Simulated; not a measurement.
# Li3C2: a trial structure relaxed

Aim: relax Li3C2 from this start, anti-tetradymite type (R-3m, No. 166), and see where it ends.

Computed with an electronic-structure code (DFT PBE, scalar-relativistic, plane waves, PAW, unless a step's input says otherwise).

2 further runs of the same task are left out: 2 set aside as unsound or not needed.

**1. Starting point**

The structure is trigonal, space group R-3m (No. 166). The conventional cell has a = 2.963 Å, b = 2.963 Å, c = 20.604 Å, α = 90.00°, β = 90.00°, γ = 120.00°. Around Li (site symmetry -3m) lie 6 C at 2.19 Å. Li (site symmetry 3m) is surrounded by 3 C at 2.08 Å. Around C (site symmetry 3m) lie 6 Li at 2.08 to 2.19 Å.

Structure file:

```
Li C
1.0
     1.48161    0.85541    6.86802
    -1.48161    0.85541    6.86802
     0.00000   -1.71082    6.86802
Li C
3 2
Direct
  0.00000 0.00000 0.00000
  0.20950 0.20950 0.20950
  0.79050 0.79050 0.79050
  0.40000 0.40000 0.40000
  0.60000 0.60000 0.60000
```

**2. Probe: one point at the start**

File input.yaml:

```yaml
crystal:
  lattice:
    - [1.4816112762, 0.8554086691, 6.8680198208]
    - [-1.4816112762, 0.8554086691, 6.8680198208]
    - [0.0, -1.7108173383, 6.8680198208]
  atoms:
    - { symbol: Li, position: [0.0, 0.0, 0.0] }
    - { symbol: Li, position: [0.2095, 0.2095, 0.2095] }
    - { symbol: Li, position: [0.7905, 0.7905, 0.7905] }
    - { symbol: C, position: [0.4, 0.4, 0.4] }
    - { symbol: C, position: [0.6, 0.6, 0.6] }
basis:
  ecutwfc: 420
kpoints:
  mp_grid: { grid: [6, 6, 6] }
hamiltonian:
  xc: pbe
scf:
  occupations: { method: gaussian, width: 0.1 }
  lower_state_search: "off"
output:
  forces: true
  stress: true
  eigenvalues: true
```

Launch:

```bash
$ dft run input.yaml --threads 1 --pin off --max-ram 2560MiB --backend cpu --events-out ev --progress --plain --runs-dir out
```

The program printed, cut to the lines that bear on the results:

```text
[...]
SCF converged after 6 iterations
Free energy (F): -1108.752144 eV
[...]
E sigma→0 (E₀):  -1108.745594 eV
Entropy (-TS):   -0.013100 eV (-2.620 meV/atom)
Fermi energy:    3.501689 eV
[...]
--- Forces (eV/Å), atoms counted from 1 ---
  atom   1  Li     0.00000000     0.00000000    -0.00000000
  atom   2  Li     0.00000000    -0.00000000     0.51621537
  atom   3  Li     0.00000000     0.00000000    -0.51621537
  atom   4  C      0.00000000    -0.00000000     0.30676705
  atom   5  C      0.00000000     0.00000000    -0.30676705
[...]
--- Stress (GPa, compression-positive) ---
       -0.607917       0.000000       0.000000
        0.000000      -0.607917      -0.000000
        0.000000      -0.000000       1.793277
  P = ⅓ Tr σ = 0.1925 GPa (1.925 kbar)
--- Band table (eV; the first three rows and the last of 32) ---
  k-point 0: bands = ["-41.6059", "-41.5139", "-40.1251", "-7.0714", "-6.4253", "0.2026", "3.6075", "5.1900", "5.9121", "5.9121", "5.9958", "5.9958", "14.4570", "15.6994"]
[...]
```

It took 1.1 s on 1 thread of Arm Neoverse V2, shared host; peak memory 0.29 GiB.

Read-out: pressure 0.2 GPa, largest force 0.52 eV/Å, gap on this mesh none (metal). Stress or forces are large, so a loose relaxation on a coarse mesh comes first.

**3. Rough relaxation on the coarse mesh**

input.yaml, as its differences from that of step 2:

```diff
@@ -24 +24,6 @@
   eigenvalues: true
+relax:
+  adjacent_minimum: "off"
+  f_tol: 0.04
+  max_steps: 70
+  cell: { stress_tol: 0.4 }
```

Launch:

```bash
$ dft run input.yaml --threads 1 --pin off --max-ram 2560MiB --backend cpu --events-out ev --progress --plain --runs-dir out
```

The program printed:

```text
Warning: RAYON_NUM_THREADS=1 ignored (pool sized by the plan → 1); use --threads N
basis.fft_grid_basis auto: the FFT boxes are laid along the combinations [[1, 0, -1], [0, 1, -1], [0, 0, 1]] of the cell's own vectors, 2.963, 2.963 and 7.078 Å long. The dense box has 20×20×48 points. Along the cell's own vectors, as sized, it would have 48×48×48, 5.76 times as many. Of the 12 symmetry operations that the crystal satisfies within crystal.symmetry.tolerance (time reversal apart; of a slab, those that keep its plane) the dense box along the cell's own vectors carries 12, and the one as laid loses 8 of those. basis.fft_grid_basis: typed keeps the cell's own vectors: state it where this run's energies or levels are differenced outside the engine with another run's, or held beside a run that keeps those vectors.
Engine: dft, aarch64-unknown-linux-gnu
Pseudopotentials: kind: paw
Pseudopotential: Li, paw, valence charge 3, recommended cutoff 420 eV (normal), Li.paw
Pseudopotential: C, paw, valence charge 4, recommended cutoff 420 eV (normal), C.paw
Functional definition: PBE
  parameter kappa = 0.804
  parameter beta = 0.06672455060314922
  exchange = pbe_x(kappa = kappa, mu = beta*pi^2/3)
  correlation = pbe_c(beta = beta)
Crystal: 5 atoms, lattice volume = 52.226 Å³
Basis set: ecut = 420 eV, 989 PW (Γ), FFT grids on a1−a3, a2−a3, a3, exchange–correlation on 40×40×96 points (8 copies of the dense FFT grid, shifted against one another)
Bands: 14, of which v1, the nominal top of the filled ones, is band 9 counted from 1 (8 counted from 0)
Symmetry: 12 space group operations
Space group: R-3m (ITA 166), of the structure as read, at distance tolerance 3.7e-5 Å
k-points: 32 of 216
Non-local potential: Li, projectors of the file, l = 0: 3, l = 1: 2, l = 2: 1
Non-local potential: C, projectors of the file, l = 0: 2, l = 1: 2, l = 2: 1
PAW form: soft (Blöchl's): semilocal exchange-correlation on the pseudo side does not see the compensation charge
PAW one-centre angular grid: Li, 110 points (default); XC on 64 Gauss nodes
PAW one-centre angular grid: C, 110 points (default); XC on 64 Gauss nodes
Initial density: superposition of atomic densities (neutral atoms: chi_scale 0, normalization atom), corrected by the library's trained network
Initial wavefunctions: pseudopotential atomic-orbital guess
Functional: x = pbe(κ = 0.804, μ = 0.2195149727645171), c = pbe(β = 0.06672455060314922)
SCF iter   1: F=—  HF=-1108.753624 eV  |F-HF|=—  |Δ(HF+E_count)|=         —  Δρ=4.28e-3  dr2=9.73e-3  ethr=1.77e-3  ⟨swp⟩=4.7  Hψ=2053  notcnv=0
preconditioner: auto → none  [metal: Δε(μ)=0.021 eV  Ē_g=8.377 eV  σ=0.100 eV  W_gap=0.12  n_scr=4 (ndim 8)  ℏωp=17.0 eV  f_vac=0.000  D(μ)=2.67/eV (n_scr^D=30)  sad-step TF]
SCF iter   2: F=—  HF=-1108.752829 eV  |F-HF|=—  |Δ(HF+E_count)|=   7.96e-4  Δρ=2.31e-3  dr2=5.16e-3  ethr=5.72e-5  ⟨swp⟩=1.0  Hψ=704  notcnv=0
SCF iter   3: F=—  HF=-1108.752817 eV  |F-HF|=—  |Δ(HF+E_count)|=   1.16e-5  Δρ=1.03e-3  dr2=3.21e-3  ethr=3.03e-5  ⟨swp⟩=2.1  Hψ=520  notcnv=0
SCF iter   4: F=—  HF=-1108.752166 eV  |F-HF|=—  |Δ(HF+E_count)|=   6.51e-4  Δρ=2.65e-4  dr2=6.05e-5  ethr=1.89e-5  ⟨swp⟩=1.4  Hψ=445  notcnv=0
SCF iter   5: F=—  HF=-1108.752144 eV  |F-HF|=—  |Δ(HF+E_count)|=   2.20e-5  Δρ=6.71e-5  dr2=3.47e-6  ethr=3.56e-7  ⟨swp⟩=1.6  Hψ=464  notcnv=0
SCF iter   6: F=-1108.752144 eV  HF=-1108.752144 eV  |F-HF|=2.27e-8  |Δ(HF+E_count)|=   2.79e-7  Δρ=9.62e-6  dr2=4.88e-8  ethr=5.88e-10  ⟨swp⟩=5.8  Hψ=1797  notcnv=0
SCF 1 converged in 6 iterations: F = -1108.752144 eV  dr2 = 4.88e-8
relax step   1: F+E_penalty+E_count = -1108.75214354 eV  Δ(F+E_penalty+E_count) = +0.000e0 eV  max|allowed force component| = 5.162e-1 eV/Å  Δτ_max = 0.0000 Å  P = +0.192 GPa  Ω = 52.226 Å³  (6 SCF iters, dr2 threshold 1.00e-7 eV, accepted)
Crystal: 5 atoms, lattice volume = 53.126 Å³
Basis set: ecut = 420 eV, 1001 PW (Γ), FFT grids on a1−a3, a2−a3, a3, exchange–correlation on 40×40×96 points (8 copies of the dense FFT grid, shifted against one another)
Initial density: handed on by an earlier stage of this run
Initial wavefunctions: those handed on with the density
iter 1 solved again at ethr=3.62e-4 eV; its pass at ethr=3.10e-3 eV (dr2=6.15e-2 eV) is discarded
SCF iter   1: F=—  HF=-1108.824098 eV  |F-HF|=—  |Δ(HF+E_count)|=         —  Δρ=6.35e-3  dr2=6.05e-2  ethr=3.62e-4  ⟨swp⟩=1.0  Hψ=2779  notcnv=0
preconditioner: auto → none  [metal: Δε(μ)=0.072 eV  Ē_g=8.455 eV  σ=0.100 eV  W_gap=0.35  n_scr=4 (ndim 8)  ℏωp=16.9 eV  f_vac=0.000  D(μ)=2.77/eV (n_scr^D=30)]
SCF iter   2: F=—  HF=-1108.815273 eV  |F-HF|=—  |Δ(HF+E_count)|=   8.82e-3  Δρ=2.44e-3  dr2=1.46e-2  ethr=3.56e-4  ⟨swp⟩=2.2  Hψ=657  notcnv=0
SCF iter   3: F=—  HF=-1108.812535 eV  |F-HF|=—  |Δ(HF+E_count)|=   2.74e-3  Δρ=1.39e-3  dr2=7.56e-4  ethr=8.62e-5  ⟨swp⟩=1.9  Hψ=517  notcnv=0
SCF iter   4: F=—  HF=-1108.812637 eV  |F-HF|=—  |Δ(HF+E_count)|=   1.02e-4  Δρ=4.69e-4  dr2=3.39e-5  ethr=4.45e-6  ⟨swp⟩=1.0  Hψ=447  notcnv=0
SCF iter   5: F=—  HF=-1108.812682 eV  |F-HF|=—  |Δ(HF+E_count)|=   4.57e-5  Δρ=9.46e-5  dr2=1.43e-6  ethr=1.99e-7  ⟨swp⟩=2.5  Hψ=701  notcnv=0
SCF iter   6: F=-1108.812685 eV  HF=-1108.812685 eV  |F-HF|=8.62e-9  |Δ(HF+E_count)|=   2.61e-6  Δρ=8.71e-6  dr2=2.99e-8  ethr=2.94e-9  ⟨swp⟩=5.2  Hψ=1894  notcnv=0
SCF 2 converged in 6 iterations: F = -1108.812685 eV  dr2 = 2.99e-8
relax step   2: F+E_penalty+E_count = -1108.81268509 eV  Δ(F+E_penalty+E_count) = -6.054e-2 eV  max|allowed force component| = 2.029e-1 eV/Å  Δτ_max = 0.0636 Å  P = +0.282 GPa  Ω = 53.126 Å³  energy of the carried Pulay correction = -1.040e-3 eV  (6 SCF iters, dr2 threshold 5.00e-7 eV, accepted)
Crystal: 5 atoms, lattice volume = 54.088 Å³
Basis set: ecut = 420 eV, 1063 PW (Γ), FFT grids on a1−a3, a2−a3, a3, exchange–correlation on 40×40×96 points (8 copies of the dense FFT grid, shifted against one another)
iter 1 solved again at ethr=4.88e-4 eV; its pass at ethr=3.10e-3 eV (dr2=8.29e-2 eV) is discarded
SCF iter   1: F=—  HF=-1108.894172 eV  |F-HF|=—  |Δ(HF+E_count)|=         —  Δρ=1.01e-2  dr2=8.29e-2  ethr=4.88e-4  ⟨swp⟩=1.0  Hψ=2876  notcnv=0
preconditioner: auto → none  [insulator: Δε(μ)=0.137 eV  Ē_g=8.455 eV  σ=0.100 eV  W_gap=0.63  n_scr=4 (ndim 8)  ℏωp=16.7 eV  f_vac=0.000  D(μ)=2.53/eV (n_scr^D=30)  ε∞_Penn≈4.9]
SCF iter   2: F=—  HF=-1108.883682 eV  |F-HF|=—  |Δ(HF+E_count)|=   1.05e-2  Δρ=3.37e-3  dr2=2.32e-2  ethr=4.88e-4  ⟨swp⟩=2.2  Hψ=647  notcnv=0
SCF iter   3: F=—  HF=-1108.879856 eV  |F-HF|=—  |Δ(HF+E_count)|=   3.83e-3  Δρ=2.25e-3  dr2=2.47e-3  ethr=1.36e-4  ⟨swp⟩=1.8  Hψ=528  notcnv=0
SCF iter   4: F=—  HF=-1108.879812 eV  |F-HF|=—  |Δ(HF+E_count)|=   4.40e-5  Δρ=7.10e-4  dr2=1.16e-4  ethr=1.45e-5  ⟨swp⟩=1.0  Hψ=445  notcnv=0
SCF iter   5: F=—  HF=-1108.879880 eV  |F-HF|=—  |Δ(HF+E_count)|=   6.85e-5  Δρ=1.52e-4  dr2=3.87e-6  ethr=6.83e-7  ⟨swp⟩=1.2  Hψ=496  notcnv=0
SCF iter   6: F=-1108.879886 eV  HF=-1108.879886 eV  |F-HF|=6.58e-8  |Δ(HF+E_count)|=   5.89e-6  Δρ=1.44e-5  dr2=4.51e-8  ethr=2.94e-9  ⟨swp⟩=5.7  Hψ=2016  notcnv=0
SCF 3 converged in 6 iterations: F = -1108.879886 eV  dr2 = 4.51e-8
relax step   3: F+E_penalty+E_count = -1108.87988627 eV  Δ(F+E_penalty+E_count) = -6.720e-2 eV  max|allowed force component| = 1.841e-1 eV/Å  Δτ_max = 0.0719 Å  P = +0.619 GPa  Ω = 54.088 Å³  energy of the carried Pulay correction = -2.132e-3 eV  (6 SCF iters, dr2 threshold 5.00e-7 eV, accepted)
[... from here on, the SCF cycles and remarks between the steps are left out ...]
relax step   4: F+E_penalty+E_count = -1108.96063111 eV  Δ(F+E_penalty+E_count) = -8.074e-2 eV  max|allowed force component| = 2.921e-1 eV/Å  Δτ_max = 0.0161 Å  P = +0.607 GPa  Ω = 54.288 Å³  energy of the carried Pulay correction = -2.358e-3 eV  (6 SCF iters, dr2 threshold 5.00e-7 eV, accepted)
relax step   5: F+E_penalty+E_count = -1109.04950855 eV  Δ(F+E_penalty+E_count) = -8.888e-2 eV  max|allowed force component| = 1.569e-1 eV/Å  Δτ_max = 0.0202 Å  P = -0.157 GPa  Ω = 53.906 Å³  energy of the carried Pulay correction = -1.927e-3 eV  (6 SCF iters, dr2 threshold 5.00e-7 eV, accepted)
relax step   6: F+E_penalty+E_count = -1109.13201262 eV  Δ(F+E_penalty+E_count) = -8.250e-2 eV  max|allowed force component| = 1.877e-1 eV/Å  Δτ_max = 0.0210 Å  P = -1.411 GPa  Ω = 52.824 Å³  energy of the carried Pulay correction = -6.930e-4 eV  (8 SCF iters, dr2 threshold 5.00e-7 eV, accepted)
relax step   7: F+E_penalty+E_count = -1109.28815191 eV  Δ(F+E_penalty+E_count) = -1.561e-1 eV  max|allowed force component| = 9.485e-2 eV/Å  Δτ_max = 0.0220 Å  P = -3.177 GPa  Ω = 51.151 Å³  energy of the carried Pulay correction = +1.266e-3 eV  (9 SCF iters, dr2 threshold 5.00e-7 eV, accepted)
relax step   8: F+E_penalty+E_count = -1109.42719260 eV  Δ(F+E_penalty+E_count) = -1.390e-1 eV  max|allowed force component| = 2.813e-1 eV/Å  Δτ_max = 0.0244 Å  P = -2.976 GPa  Ω = 48.264 Å³  energy of the carried Pulay correction = +4.803e-3 eV  (8 SCF iters, dr2 threshold 5.00e-7 eV, accepted)
relax step   9: F+E_penalty+E_count = -1109.20359823 eV  Δ(F+E_penalty+E_count) = +2.236e-1 eV  max|allowed force component| = 1.216e0 eV/Å  Δτ_max = 0.1742 Å  P = +2.494 GPa  Ω = 47.609 Å³  energy of the carried Pulay correction = +5.634e-3 eV  (8 SCF iters, dr2 threshold 5.00e-7 eV, rejected (line search))
relax step  10: F+E_penalty+E_count = -1109.44878416 eV  Δ(F+E_penalty+E_count) = -2.159e-2 eV  max|allowed force component| = 2.893e-2 eV/Å  Δτ_max = 0.0202 Å  P = +1.646 GPa  Ω = 45.725 Å³  energy of the carried Pulay correction = +8.085e-3 eV  (11 SCF iters, accepted)
relax step  11: F+E_penalty+E_count = -1109.45273457 eV  Δ(F+E_penalty+E_count) = -3.950e-3 eV  max|allowed force component| = 1.079e-2 eV/Å  Δτ_max = 0.0046 Å  P = +0.114 GPa  Ω = 46.619 Å³  energy of the carried Pulay correction = +6.910e-3 eV  (6 SCF iters, dr2 threshold 5.00e-7 eV, accepted)
relax step  12: F+E_penalty+E_count = -1109.59322929 eV  Δ(F+E_penalty+E_count) = -1.405e-1 eV  max|allowed force component| = 2.966e-2 eV/Å  Δτ_max = 0.0000 Å  P = +2.165 GPa  Ω = 46.619 Å³  stress off target by 5.99e0 GPa  SCF on the basis re-selected at this cell (its energy is not comparable with the rows above)  (8 SCF iters)
relax step  13: F+E_penalty+E_count = -1109.62473536 eV  Δ(F+E_penalty+E_count) = -3.151e-2 eV  max|allowed force component| = 9.101e-3 eV/Å  Δτ_max = 0.0358 Å  P = +0.466 GPa  Ω = 48.031 Å³  energy of the carried Pulay correction = -2.206e-3 eV  (7 SCF iters, dr2 threshold 5.00e-7 eV, accepted)
relax step  14: F+E_penalty+E_count = -1109.62754973 eV  Δ(F+E_penalty+E_count) = -2.814e-3 eV  max|allowed force component| = 1.422e-2 eV/Å  Δτ_max = 0.0230 Å  P = -0.085 GPa  Ω = 48.623 Å³  energy of the carried Pulay correction = -3.261e-3 eV  (8 SCF iters, dr2 threshold 5.00e-7 eV, accepted)
iter 1 solved again at ethr=7.43e-7 eV; its pass at ethr=3.10e-3 eV (dr2=1.26e-4 eV) is discarded
SCF iter   1: F=—  HF=-1109.632336 eV  |F-HF|=—  |Δ(HF+E_count)|=         —  Δρ=3.17e-4  dr2=1.06e-5  ethr=7.43e-7  ⟨swp⟩=2.0  Hψ=3042  notcnv=0
preconditioner: auto → none  [insulator: Δε(μ)=0.110 eV  Ē_g=8.708 eV  σ=0.100 eV  W_gap=0.56  n_scr=6 (ndim 8)  ℏωp=17.7 eV  f_vac=0.000  D(μ)=1.33/eV (n_scr^D=6)  ε∞_Penn≈5.1]
SCF iter   2: F=—  HF=-1109.632396 eV  |F-HF|=—  |Δ(HF+E_count)|=   5.96e-5  Δρ=1.63e-4  dr2=7.23e-6  ethr=6.26e-8  ⟨swp⟩=2.7  Hψ=620  notcnv=0
SCF iter   3: F=—  HF=-1109.632412 eV  |F-HF|=—  |Δ(HF+E_count)|=   1.62e-5  Δρ=9.76e-5  dr2=1.04e-5  ethr=4.25e-8  ⟨swp⟩=1.7  Hψ=491  notcnv=0
SCF iter   4: F=—  HF=-1109.632420 eV  |F-HF|=—  |Δ(HF+E_count)|=   7.73e-6  Δρ=2.30e-5  dr2=1.06e-7  ethr=4.25e-8  ⟨swp⟩=1.0  Hψ=448  notcnv=0
SCF iter   5: F=—  HF=-1109.632420 eV  |F-HF|=—  |Δ(HF+E_count)|=   9.71e-8  Δρ=4.20e-6  dr2=5.13e-9  ethr=6.24e-10  ⟨swp⟩=2.1  Hψ=546  notcnv=0
SCF iter   6: F=-1109.632420 eV  HF=-1109.632420 eV  |F-HF|=7.96e-12  |Δ(HF+E_count)|=   7.53e-9  Δρ=4.55e-7  dr2=1.00e-10  ethr=1.88e-11  ⟨swp⟩=3.1  Hψ=1125  notcnv=0
SCF 15 converged in 6 iterations: F = -1109.632420 eV  dr2 = 1.00e-10
relax step  15: F+E_penalty+E_count = -1109.63241958 eV  Δ(F+E_penalty+E_count) = -4.870e-3 eV  max|allowed force component| = 1.531e-2 eV/Å  Δτ_max = 0.0000 Å  P = +0.037 GPa  Ω = 48.623 Å³  stress off target by 1.11e-1 GPa  SCF on the basis re-selected at this cell (its energy is not comparable with the rows above)  (6 SCF iters)
basis re-selected at this cell: Δ(F+E_penalty+E_count) = -4.870e-3 eV, ΔP = +0.121 GPa vs the last step (what re-selecting the basis moved, of the pressure what is left beyond the Pulay correction that the steps carried, after the strain that the cell walked since its last selection, with what the two solves' SCF thresholds leave and, on support functions, any second-order correction that the steps lacked; it is no measure of the basis error at this ecutwfc). This SCF's stress stands 1.11e-1 GPa from its target on what of the cell is left free (relax.cell.stress_tol is 4.00e-1 GPa) and its largest allowed force component is 1.53e-2 eV/Å (relax.f_tol is 4.00e-2 eV/Å): within both
SCF converged after 6 iterations
Free energy (F): -1109.632420 eV
Harris-Foulkes:  -1109.632420 eV  (|F-HF|=7.96e-12)
Internal energy: -1109.625755 eV  (E = F + TS)
E sigma→0 (E₀):  -1109.629087 eV
Entropy (-TS):   -0.006664 eV (-1.333 meV/atom)
Fermi energy:    4.473372 eV
--- Per-component energies (eV) ---
  E_band       = -243.186421
  E_kinetic    = 227.504269
  E_local      = -612.259404  (includes V_loc(G=0)·N_el)
  E_nonlocal   = -43.078325
  E_hartree    = 194.312567
  E_xc         = -125.171156
  E_vxc        = -156.404282  (∫ρ·V_xc dr)
  E_paw        = -258.699749  (= ΣΔE_a)
  E_vpaw       = -47.573756  (= ΣTr[D̂ρ^β])
  E_aug_tail   = 0.000036  (compensation charges beyond the density's cutoff)
  E_ewald      = -492.233994
  E_smearing   = -0.006664  (= −TS)
  E_closure    = -0.000000  (closes the sum)
  Σ components = -1109.632420   (vs F -1109.632420, Δ=0.00e0)
--- Forces (eV/Å), atoms counted from 1 ---
  atom   1  Li    -0.00000000     0.00000000     0.00000000
  atom   2  Li     0.00000000    -0.00000000     0.01064709
  atom   3  Li     0.00000000     0.00000000    -0.01064709
  atom   4  C      0.00000000    -0.00000000     0.01530907
  atom   5  C      0.00000000     0.00000000    -0.01530907
  max |Σ_I F_I| component: 1.73e-18 eV/Å
--- Stress (GPa, compression-positive) ---
        0.110469      -0.000000       0.000000
       -0.000000       0.110469       0.000000
        0.000000       0.000000      -0.110781
  P = ⅓ Tr σ = 0.0367 GPa (0.367 kbar)
--- Band table (eV; the first three rows and the last of 32) ---
  k-point 0: bands = ["-40.7007", "-40.6935", "-39.8169", "-7.9893", "-7.9242", "0.4416", "1.4867", "2.1646", "9.1544", "10.0401", "10.0401", "10.0525", "10.0525", "12.2303"]
  k-point 1: bands = ["-40.6676", "-40.6613", "-39.7844", "-7.2994", "-7.2111", "0.9274", "2.0210", "2.9491", "7.7718", "7.9087", "9.3553", "9.4235", "9.5641", "12.3643"]
  k-point 2: bands = ["-40.6008", "-40.5969", "-39.7191", "-5.2993", "-5.1476", "2.1146", "3.1243", "3.4960", "3.6766", "5.2552", "8.2322", "8.3424", "10.4200", "12.1592"]
  k-point 31: bands = ["-40.7007", "-40.6935", "-39.8169", "-7.9890", "-7.9245", "0.6903", "0.9419", "2.5375", "8.6938", "10.0402", "10.0402", "10.0533", "10.0533", "13.4146"]
--- Relaxed structure (13 steps of the walk, 12 accepted, 2 SCFs on fresh bases) ---
  F+E_penalty+E_count = -1109.63241958 eV   max|allowed force component| = 1.531e-2 eV/Å   (the final SCF, on the basis selected at the relaxed cell)
  cell:  # Å, volume = 48.6227 Å³
    - [1.2240035925796247, 0.7066788036421814, 9.368771841957832]
    - [-1.2240035925796247, 0.7066788036421814, 9.368771841957832]
    - [-1.3084900015986873e-33, -1.4133576073525655, 9.368771841952688]
  atoms:
    - { symbol: Li, position: [-7.493202475236673e-19, -7.493202475236671e-19, -7.493202474997393e-19] }
    - { symbol: Li, position: [0.2171506814457827, 0.2171506814457827, 0.21715068144578276] }
    - { symbol: Li, position: [0.7828493185542172, 0.7828493185542172, 0.7828493185542175] }
    - { symbol: C, position: [0.39429641886772115, 0.39429641886772115, 0.3942964188677212] }
    - { symbol: C, position: [0.6057035811322788, 0.6057035811322788, 0.6057035811322788] }
```

It took 21 s on 1 thread of Arm Neoverse V2, shared host; peak memory 0.31 GiB.

Relaxation path:

```
step  energy from step 1 (eV/cell)  largest force component (eV/Å)  pressure (GPa)  volume (Å³)
   1                        0.0000                          0.5162            0.19        52.23
   2                       -0.0605                          0.2029            0.28        53.13
   3                       -0.1277                          0.1841            0.62        54.09
   4                       -0.2085                          0.2921            0.61        54.29
   5                       -0.2974                          0.1569           -0.16        53.91
   6                       -0.3799                          0.1877           -1.41        52.82
   7                       -0.5360                          0.0948           -3.18        51.15
   8                       -0.6750                          0.2813           -2.98        48.26
   9                       -0.4515                          1.2163            2.49        47.61
  10                       -0.6966                          0.0289            1.65        45.72
  11                       -0.7006                          0.0108            0.11        46.62
  12                       -0.8411                          0.0297            2.16        46.62
  13                       -0.8726                          0.0091            0.47        48.03
  14                       -0.8754                          0.0142           -0.08        48.62
  15                       -0.8803                          0.0153            0.04        48.62
```

Step 1 is the start. Steps 12, 15 each repeat the geometry before them on a plane-wave basis chosen anew, so the energy can jump there without any move. Step 9 was tried and not accepted.

Lengths and angles in the start's conventional setting:

|  | before | after | change |
| --- | --- | --- | --- |
| a (Å) | 2.963 | 2.448 | -17.4 % |
| b (Å) | 2.963 | 2.448 | -17.4 % |
| c (Å) | 20.604 | 28.106 | +36.4 % |
| volume (Å³/atom) | 10.45 | 9.72 | -6.9 % |
| shortest distance (Å) | 2.077 | 2.099 | +1.1 % |
| space group (0.01 Å) | R-3m | R-3m | same |

The run keeps the 12 symmetry operations of the start, so it could not have lowered the symmetry.

(Continued in part 2 of 3.)
